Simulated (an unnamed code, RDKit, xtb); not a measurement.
# Isomers of C3H3F3OS, a sample narrowed down, part 2 of 2

Which of a sample of isomers of C3H3F3OS is the most stable in the gas at 298.15 K, and what are its properties? The sample is small against all isomers, and the most stable one of this formula need not be in it.

xtb, the unnamed code and PySCF; isolated molecules. Earlier steps stand in the parts before.

## (6) Ranking at B3LYP/def2-SVP

```csv
label,spin,r2SCAN-D4/def2-SVP (kcal/mol),"B3LYP/def2-SVP, relaxed (kcal/mol)",time
c335b,singlet,0.0,0.0,16 s
c134b,singlet,9.6,9.6,28 s
c628a,singlet,13.0,11.9,26 s
c792c,singlet,13.9,12.2,23 s
```

c335b: Bond lengths: C1–C2 1.500 Å, C3–F4 1.328 Å, C3–F5 1.328 Å, C3–F6 1.328 Å, C2–O7 1.376 Å, C3–O7 1.377 Å, C2–S8 1.624 Å, C1–H9 1.103 Å, C1–H10 1.103 Å, C1–H11 1.095 Å. Some angles: C1–C2–O7 107.6°, C1–C2–S8 126.3°, O7–C2–S8 126.1°, F4–C3–F5 108.6°, F4–C3–F6 108.6°, F4–C3–O7 106.0°, F5–C3–F6 109.2°, F5–C3–O7 112.1°, F6–C3–O7 112.1°, C2–O7–C3 124.1°.

c134b: Bond lengths: C2–C3 1.540 Å, C3–F4 1.341 Å, C3–F5 1.341 Å, C3–F6 1.327 Å, C1–O7 1.429 Å, C2–O7 1.322 Å, C2–S8 1.628 Å, C1–H9 1.096 Å, C1–H10 1.100 Å, C1–H11 1.100 Å. Some angles: C2–C3–F4 109.9°, C2–C3–F5 110.0°, C2–C3–F6 112.1°, F4–C3–F5 108.0°, F4–C3–F6 108.3°, F5–C3–F6 108.3°, C3–C2–O7 107.7°, C3–C2–S8 124.1°, O7–C2–S8 128.1°, C1–O7–C2 119.5°.

c628a: Bond lengths: C1–C2 1.522 Å, C3–F4 1.341 Å, C3–F5 1.338 Å, C3–F6 1.333 Å, C1–O7 1.201 Å, C2–S8 1.829 Å, C3–S8 1.825 Å, C1–H9 1.121 Å, C2–H10 1.100 Å, C2–H11 1.104 Å. Some angles: C1–C2–S8 114.1°, C2–C1–O7 123.1°, F4–C3–F5 106.9°, F4–C3–F6 108.5°, F4–C3–S8 112.5°, F5–C3–F6 108.6°, F5–C3–S8 112.4°, F6–C3–S8 107.9°, C2–S8–C3 98.6°, C1–C2–H10 110.4°.

c792c: Bond lengths: C2–C3 1.507 Å, C1–F4 1.324 Å, C1–F5 1.348 Å, C1–F6 1.344 Å, C1–O7 1.345 Å, C2–O7 1.432 Å, C3–S8 1.617 Å, C2–H9 1.101 Å, C2–H10 1.103 Å, C3–H11 1.103 Å. Some angles: C2–C3–S8 124.2°, C3–C2–O7 113.2°, F4–C1–F5 108.6°, F4–C1–F6 108.7°, F4–C1–O7 108.3°, F5–C1–F6 106.6°, F5–C1–O7 112.3°, F6–C1–O7 112.3°, C1–O7–C2 117.2°, C2–C3–H11 114.0°.

## (7) Harmonic analysis of the finalists

The lowest few in one piece go on as finalists (c792c drops out). In this search the thermal terms come from GFN2-xTB at its own nearest minimum. The first, c335b:

File start.xyz:

```xyz
11
c335b
C     -1.365213    -1.214303    -0.216838
C     -0.407810    -0.234920     0.393991
C      1.998208     0.115837     0.325917
F      3.003367    -0.505864    -0.279457
F      1.971278     1.378405    -0.084525
F      2.209427     0.087411     1.636508
O      0.857832    -0.569274    -0.030552
S     -0.792487     0.999312     1.376763
H     -1.295094    -1.164312    -1.316609
H     -1.084701    -2.240329     0.074813
H     -2.390500    -1.000153     0.102270
```

On the command line:

```console
xtb start.xyz --gfn 2 --ohess tight
```

What it wrote:

```text
* xtb version 6.7.1
   ID    Z sym.   atoms
    1    6 C      1-3
    2    9 F      4-6
    3    8 O      7
    4   16 S      8
    5    1 H      9-11

           -------------------------------------------------
          |                Calculation Setup                |
           -------------------------------------------------

          program call               : xtb start.xyz --gfn 2 --ohess tight
          coordinate file            : start.xyz
          omp threads                :                     4

           -------------------------------------------------
          |                 G F N 2 - x T B                 |
           -------------------------------------------------

      * Hamiltonian:
        H0-scaling (s, p, d)           1.850000    2.230000    2.230000
        zeta-weighting                 0.500000
      * Dispersion:
        s8                             2.700000
        a1                             0.520000
        a2                             5.000000
        s9                             5.000000
      * Repulsion:
        kExp                           1.500000    1.000000
        rExp                           1.000000
      * Coulomb:
        alpha                          2.000000
        third order                    shell-resolved
        anisotropic                    true
        a3                             3.000000
        a5                             4.000000
        cn-shift                       1.200000
        cn-exp                         4.000000
        max-rad                        5.000000

          ...................................................
          :                      SETUP                      :
          :.................................................:
          :  # basis functions                  41          :
          :  # atomic orbitals                  40          :
          :  # shells                           20          :
          :  # electrons                        48          :
          :  max. iterations                   250          :
          :  Hamiltonian                  GFN2-xTB          :
          :  restarted?                      false          :
          :  GBSA solvation                  false          :
          :  PC potential                    false          :
          :  electronic temp.          300.0000000     K    :
          :  accuracy                    1.0000000          :
          :  -> integral cutoff          0.2500000E+02      :
          :  -> integral neglect         0.1000000E-07      :
          :  -> SCF convergence          0.1000000E-05 Eh   :
          :  -> wf. convergence          0.1000000E-03 e    :
          :  Broyden damping             0.4000000          :
          :  net charge                          0          :
          :  unpaired electrons                  0          :
          ...................................................

[... 7 lines left out ...]
   *** convergence criteria satisfied after 10 iterations ***
[... 28 lines left out ...]
         :: total energy             -29.463496135091 Eh    ::
[... 32 lines left out ...]
          :   energy convergence         0.1000000E-05 Eh   :
          :   grad. convergence          0.8000000E-03 Eh/α :
[... 26 lines left out ...]
 * total energy  :   -29.4634961 Eh     change       -0.9723422E-10 Eh
[... 16 lines left out ...]
 * total energy  :   -29.4651988 Eh     change       -0.1702642E-02 Eh
[... 16 lines left out ...]
 * total energy  :   -29.4658077 Eh     change       -0.6089204E-03 Eh
[... 18 lines left out ...]
 * total energy  :   -29.4658774 Eh     change       -0.6969189E-04 Eh
[... 17 lines left out ...]
 * total energy  :   -29.4658943 Eh     change       -0.1687278E-04 Eh
[... 17 lines left out ...]
 * total energy  :   -29.4658970 Eh     change       -0.2747405E-05 Eh
[... 16 lines left out ...]
 * total energy  :   -29.4658975 Eh     change       -0.4627940E-06 Eh
[... 4 lines left out ...]
   *** GEOMETRY OPTIMIZATION CONVERGED AFTER 7 ITERATIONS ***
[... 2 lines left out ...]
 total energy gain   :        -0.0024013 Eh       -1.5069 kcal/mol
[... 15 lines left out ...]
 final structure:
[... 34 lines left out ...]
          |                Final Singlepoint                |
[... 18 lines left out ...]
          :  -> SCF convergence          0.1000000E-05 Eh   :
          :  -> wf. convergence          0.1000000E-03 e    :
[... 10 lines left out ...]
   *** convergence criteria satisfied after 3 iterations ***
[... 28 lines left out ...]
         :: total energy             -29.465897472026 Eh    ::
[... 23 lines left out ...]
writing file <hessian>, containing the non-mass-weighted Hessian matrix in atomic units (Eₕ/Bohr²).
[... 61 lines left out ...]
molecular dipole:
[... 83 lines left out ...]
          ...................................................
          :                      SETUP                      :
          :.................................................:
          :  # frequencies                          27      :
          :  # imaginary freq.                       0      :
          :  linear?                             false      :
          :  only rotor calc.                    false      :
          :  symmetry                               cs      :
          :  rotational number                       1      :
          :  scaling factor                  1.0000000      :
          :  rotor cutoff                   50.0000000 cm⁻¹ :
          :  imag. cutoff                  -20.0000000 cm⁻¹ :
          :.................................................:

    mode    ω/cm⁻¹     T·S(HO)/kcal·mol⁻¹    T·S(FR)/kcal·mol⁻¹   T·S(vib)
   ------------------------------------------------------------------------
       1     55.77    -1.37190 ( 60.76%)    -1.02391 ( 39.24%)    -1.23534
       2     80.70    -1.15498 ( 87.16%)    -0.91456 ( 12.84%)    -1.12410
       3     89.86    -1.09217 ( 91.25%)    -0.88273 (  8.75%)    -1.07385
       4    130.55    -0.87594 ( 97.89%)    -0.77212 (  2.11%)    -0.87375
       5    288.66    -0.44179 ( 99.91%)    -0.53712 (  0.09%)    -0.44188
   ------------------------------------------------------------------------

   temp. (K)  partition function   enthalpy   heat capacity  entropy
                                   cal/mol     cal/K/mol   cal/K/mol   J/K/mol
 298.15  VIB   280.                 3536.733     21.678     22.433
         ROT  0.428E+06              888.727      2.981     28.750
         INT  0.120E+09             4425.460     24.659     51.183
         TR   0.529E+26             1481.212      4.968     40.807
         TOT                        5906.6724    29.6268    91.9902   384.8872

       T/K    H(0)-H(T)+PV         H(T)/Eh          T*S/Eh         G(T)/Eh
   ------------------------------------------------------------------------
    298.15    0.941288E-02    0.700731E-01    0.437075E-01    0.263655E-01
   ------------------------------------------------------------------------

         :::::::::::::::::::::::::::::::::::::::::::::::::::::
         ::                  THERMODYNAMIC                  ::
         :::::::::::::::::::::::::::::::::::::::::::::::::::::
         :: total free energy         -29.439531945910 Eh   ::
         ::.................................................::
         :: total energy              -29.465897472026 Eh   ::
         :: zero point energy           0.060660176305 Eh   ::
         :: G(RRHO) w/o ZPVE           -0.034294650189 Eh   ::
         :: G(RRHO) contrib.            0.026365526116 Eh   ::
         :::::::::::::::::::::::::::::::::::::::::::::::::::::

optimized geometry written to: xtbopt.xyz

           -------------------------------------------------
          | TOTAL ENERGY              -29.465897472026 Eh   |
          | TOTAL ENTHALPY            -29.395824414164 Eh   |
          | TOTAL FREE ENERGY         -29.439531945910 Eh   |
          | GRADIENT NORM               0.000195256259 Eh/α |
          | HOMO-LUMO GAP               1.929829691850 eV   |
           -------------------------------------------------

------------------------------------------------------------------------
------------------------------------------------------------------------
 total:
```

## (8) Zero-point energy and free-energy terms

As xtb prints them, at 298.15 K, with its own treatment of low modes:

```csv
label,SMILES,spin,lowest mode (cm⁻¹),zero-point (kcal/mol),G − E (kcal/mol)
c335b,CC(=S)OC(F)(F)F,singlet,56,38.1,16.5
c134b,COC(=S)C(F)(F)F,singlet,18,38.2,16.8
c628a,O=CCSC(F)(F)F,singlet,33,37.1,15.5
```

## (9) Energies at the top level

Each finalist gets a single point at CCSD(T)/def2-SVP + MP2/def2-TZVPP - MP2/def2-SVP.

c335b, CCSD(T)/def2-SVP:

File input.yaml:

```yaml
crystal:
  periodic: [false, false, false]
  atoms:
    - {symbol: C, position_ang: [-1.365213, -1.214303, -0.216838]}
    - {symbol: C, position_ang: [-0.407810, -0.234920, 0.393991]}
    - {symbol: C, position_ang: [1.998208, 0.115837, 0.325917]}
    - {symbol: F, position_ang: [3.003367, -0.505864, -0.279457]}
    - {symbol: F, position_ang: [1.971278, 1.378405, -0.084525]}
    - {symbol: F, position_ang: [2.209427, 0.087411, 1.636508]}
    - {symbol: O, position_ang: [0.857832, -0.569274, -0.030552]}
    - {symbol: S, position_ang: [-0.792487, 0.999312, 1.376763]}
    - {symbol: H, position_ang: [-1.295094, -1.164312, -1.316609]}
    - {symbol: H, position_ang: [-1.084701, -2.240329, 0.074813]}
    - {symbol: H, position_ang: [-2.390500, -1.000153, 0.102270]}
basis:
  gaussian:
    orbitals: def2-SVP
correlation:
  method: ccsd_t
  frozen_orbitals: {O: 1, H: 0, C: 1, S: 5, F: 1}
```

On the command line:

```console
dft run input.yaml --threads 4 --pin off --max-ram 7830MiB --events-out events.jsonl --progress --plain --runs-dir runs
```

What it wrote:

```text
Warning: RAYON_NUM_THREADS=4 ignored (pool sized by the plan → 4); use --threads N
Functional definition: HF
  name "HF"
  exchange = exact_x
  correlation = 0
1276 factors; integrals over basis functions are off by at most 1.3e-3 eV
mean field evaluation 1: about -24091.0041 eV, gradient 5.3e1 eV
mean field evaluation 2: about -24091.1919 eV, gradient 5.3e1 eV
mean field evaluation 4: about -24096.8776 eV, gradient 4.5e0 eV
mean field evaluation 8: about -24096.9597 eV, gradient 4.3e-1 eV
mean field evaluation 16: about -24091.0038 eV, gradient 5.3e1 eV
mean field -24096.96088075 eV, -885.5469788608 hartree, gradient 1.2e-6 eV, S^2 0.000000; 0 other end points of the search recorded, 0 dependent functions left out; unrestricted orbitals would lower it
12 core orbitals not correlated: weight in the atoms' cores, before any rotation towards them, 1.000 or more for the frozen orbitals, at most 0.000 for the correlated occupied ones
reference -24096.96088075 eV, -885.5469788608 hartree; 24, 24 occupied and 95, 95 virtual orbitals, 1276 factors
second order -34.20208275 eV of doubles, -0.00000000 eV of singles
cycle   1  -34.23402608 eV  change   -3.2e-2 eV  update   1.4e-1
cycle   2  -35.05209710 eV  change   -8.2e-1 eV  update   4.1e-2
cycle   3  -35.26269273 eV  change   -2.1e-1 eV  update   2.2e-2
cycle   4  -35.24951166 eV  change    1.3e-2 eV  update   6.1e-3
cycle   5  -35.24595574 eV  change    3.6e-3 eV  update   2.8e-3
cycle   6  -35.24677286 eV  change   -8.2e-4 eV  update   9.1e-4
cycle   7  -35.24642108 eV  change    3.5e-4 eV  update   3.5e-4
cycle   8  -35.24628151 eV  change    1.4e-4 eV  update   1.6e-4
cycle   9  -35.24639675 eV  change   -1.2e-4 eV  update   6.5e-5
cycle  10  -35.24644689 eV  change   -5.0e-5 eV  update   2.5e-5
perturbative correction -0.98629602 eV, -0.0362457100 hartree
Total energy: -24133.19362365 eV, -886.8785076030 hartree
```

It took 30 s on 4 threads of Arm Neoverse V1, shared host; peak memory 1 GiB.

## (10) c335b at MP2/def2-TZVPP

Changes to input.yaml since step 9:

```diff
@@ -15,6 +15,3 @@
 basis:
-  gaussian:
-    orbitals: def2-SVP
-correlation:
-  method: ccsd_t
-  frozen_orbitals: {O: 1, H: 0, C: 1, S: 5, F: 1}
+  gaussian: {orbitals: def2-TZVPP}
+correlation: {method: mp2, frozen_orbitals: {O: 1, H: 0, C: 1, S: 5, F: 1}}
```

On the command line:

```console
dft run input.yaml --threads 4 --pin off --max-ram 7830MiB --events-out events.jsonl --progress --plain --runs-dir runs
```

What it wrote:

```text
Warning: RAYON_NUM_THREADS=4 ignored (pool sized by the plan → 4); use --threads N
[... 4 set-up lines as earlier in the session ...]
1911 factors; integrals over basis functions are off by at most 1.0e-3 eV
mean field evaluation 1: about -24110.7996 eV, gradient 5.4e1 eV
mean field evaluation 2: about -24111.1932 eV, gradient 5.4e1 eV
mean field evaluation 4: about -24116.8124 eV, gradient 4.7e0 eV
mean field evaluation 8: about -24116.9040 eV, gradient 5.2e-1 eV
mean field evaluation 16: about -24116.9058 eV, gradient 1.4e-6 eV
mean field -24116.90579471 eV, -886.2799409298 hartree, gradient 1.4e-6 eV, S^2 0.000000; 0 other end points of the search recorded, 0 dependent functions left out; unrestricted orbitals would lower it
12 core orbitals not correlated: weight in the atoms' cores, before any rotation towards them, 1.000 or more for the frozen orbitals, at most 0.000 for the correlated occupied ones
reference -24116.90579471 eV, -886.2799409298 hartree; 24, 24 occupied and 265, 265 virtual orbitals, 1911 factors
second order -44.25714560 eV of doubles, -0.00000000 eV of singles
Total energy: -24161.16294031 eV, -887.9063610319 hartree
```

Run time: 9.3 s. Hardware: 4 threads of Arm Neoverse V1, shared host; peak memory 0.95 GiB.

## (11) c134b at CCSD(T)/def2-SVP

File input.yaml:

```yaml
crystal:
  periodic: [false, false, false]
  atoms:
    - symbol: C
      position_ang: [0.944240, -0.805450, 0.538659]
    - symbol: C
      position_ang: [-1.171191, -0.000691, 1.263419]
    - symbol: C
      position_ang: [-2.032828, 1.272471, 1.164559]
    - symbol: F
      position_ang: [-1.377370, 2.311340, 1.702273]
    - symbol: F
      position_ang: [-2.280041, 1.559596, -0.121606]
    - symbol: F
      position_ang: [-3.194046, 1.140836, 1.793491]
    - symbol: O
      position_ang: [-0.046252, 0.221945, 0.605782]
    - symbol: S
      position_ang: [-1.622333, -1.349899, 2.054249]
    - symbol: H
      position_ang: [1.767862, -0.386830, -0.051480]
    - symbol: H
      position_ang: [0.530131, -1.703145, 0.055212]
    - symbol: H
      position_ang: [1.282511, -1.075406, 1.550474]
basis:
  gaussian:
    orbitals: def2-SVP
correlation:
  method: ccsd_t
  frozen_orbitals: {O: 1, H: 0, C: 1, S: 5, F: 1}
```

On the command line:

```console
dft run input.yaml --threads 4 --pin off --max-ram 7830MiB --events-out events.jsonl --progress --plain --runs-dir runs
```

What it wrote:

```text
Warning: RAYON_NUM_THREADS=4 ignored (pool sized by the plan → 4); use --threads N
[... 4 set-up lines as earlier in the session ...]
1279 factors; integrals over basis functions are off by at most 1.2e-3 eV
mean field evaluation 1: about -24091.0683 eV, gradient 4.9e1 eV
mean field evaluation 2: about -24091.2650 eV, gradient 4.9e1 eV
mean field evaluation 4: about -24096.3016 eV, gradient 4.9e0 eV
mean field evaluation 8: about -24096.3896 eV, gradient 4.4e-1 eV
mean field evaluation 16: about -24091.0683 eV, gradient 4.9e1 eV
mean field -24096.39072891 eV, -885.5260261670 hartree, gradient 1.4e-6 eV, S^2 0.000000; 0 other end points of the search recorded, 0 dependent functions left out; unrestricted orbitals would lower it
12 core orbitals not correlated: weight in the atoms' cores, before any rotation towards them, 1.000 or more for the frozen orbitals, at most 0.000 for the correlated occupied ones
reference -24096.39072891 eV, -885.5260261670 hartree; 24, 24 occupied and 95, 95 virtual orbitals, 1279 factors
second order -34.29292054 eV of doubles, -0.00000000 eV of singles
cycle   1  -34.27212942 eV  change    2.1e-2 eV  update   1.5e-1
cycle   2  -35.11109669 eV  change   -8.4e-1 eV  update   4.4e-2
cycle   3  -35.33946414 eV  change   -2.3e-1 eV  update   2.3e-2
cycle   4  -35.32669465 eV  change    1.3e-2 eV  update   5.9e-3
cycle   5  -35.32196599 eV  change    4.7e-3 eV  update   2.5e-3
cycle   6  -35.32252627 eV  change   -5.6e-4 eV  update   8.6e-4
cycle   7  -35.32211202 eV  change    4.1e-4 eV  update   2.5e-4
cycle   8  -35.32188272 eV  change    2.3e-4 eV  update   9.0e-5
cycle   9  -35.32192616 eV  change   -4.3e-5 eV  update   3.4e-5
cycle  10  -35.32195307 eV  change   -2.7e-5 eV  update   1.5e-5
perturbative correction -1.00397919 eV, -0.0368955548 hartree
Total energy: -24132.71666117 eV, -886.8609795550 hartree
```

It took 30 s on 4 threads of Arm Neoverse V1, shared host; peak memory 1 GiB.

For c335b, c134b the log finds that unrestricted Hartree-Fock orbitals lie lower, a sign to watch the closed-shell reference there.

## (12) Putting it together

Energies in kcal/mol from c335b; G adds the thermal terms to the CCSD(T)/def2-SVP + MP2/def2-TZVPP - MP2/def2-SVP energy. The columns left of the relaxed level are at the tight-binding geometries.

```csv
label,SMILES,spin,GFN2-xTB,HF/STO-3G,r2SCAN-D4/def2-SVP,B3LYP/def2-SVP,HF/def2-SVP,MP2/def2-SVP,CCSD(T)/def2-SVP + MP2/def2-TZVPP - MP2/def2-SVP,G,share at equilibrium,T1
c335b,CC(=S)OC(F)(F)F,singlet,0.0,0.0,0.0,0.0,0.0,0.0,0.0,0.0,100.0 %,0.014
c628a,O=CCSC(F)(F)F,singlet,25.0,3.9,13.0,11.9,12.8,13.1,8.7,7.6,< 0.1 %,0.013
c134b,COC(=S)C(F)(F)F,singlet,13.9,12.6,9.6,9.6,13.1,11.1,9.4,9.7,< 0.1 %,0.014
```

Lowest found: c335b, `CC(=S)OC(F)(F)F`, a singlet. Bond lengths: C1–C2 1.500 Å, C3–F4 1.328 Å, C3–F5 1.328 Å, C3–F6 1.328 Å, C2–O7 1.376 Å, C3–O7 1.377 Å, C2–S8 1.624 Å, C1–H9 1.103 Å, C1–H10 1.103 Å, C1–H11 1.095 Å. Some angles: C1–C2–O7 107.6°, C1–C2–S8 126.3°, O7–C2–S8 126.1°, F4–C3–F5 108.6°, F4–C3–F6 108.6°, F4–C3–O7 106.0°, F5–C3–F6 109.2°, F5–C3–O7 112.1°, F6–C3–O7 112.1°, C2–O7–C3 124.1°.

```xyz
11

C    -1.3652   -1.2143   -0.2168
C    -0.4078   -0.2349    0.3940
C     1.9982    0.1158    0.3259
F     3.0034   -0.5059   -0.2795
F     1.9713    1.3784   -0.0845
F     2.2094    0.0874    1.6365
O     0.8578   -0.5693   -0.0306
S    -0.7925    0.9993    1.3768
H    -1.2951   -1.1643   -1.3166
H    -1.0847   -2.2403    0.0748
H    -2.3905   -1.0002    0.1023
```

## (13) What came out

What follows sums up all 2 parts.

| quantity | value |
| --- | --- |
| lowest structure found | CC(=S)OC(F)(F)F, singlet |
| next finalist | O=CCSC(F)(F)F, singlet, 7.6 kcal/mol higher in G |
| share at equilibrium, among the finalists | 100.0 % |
| funnel | 16 starts, 15 minima at GFN2-xTB, 10 screening runs, 4 relaxed, 3 ranked |

What this shows: The search ends on `CC(=S)OC(F)(F)F`. Among the finalists first place is clear (7.6 kcal/mol); structures outside the list aren't covered. GFN2-xTB, HF/STO-3G, r2SCAN-D4/def2-SVP, B3LYP/def2-SVP, HF/def2-SVP and MP2/def2-SVP already put its bonding pattern lowest among the structures in one piece. 2 minima inside the window were never screened. The search is not exhaustive (a finite list of starts, one conformer a finalist), so a lower isomer can't be ruled out. Only 7 drawn patterns were tried, so whole families of isomers are missing, and the result ranks this sample alone.
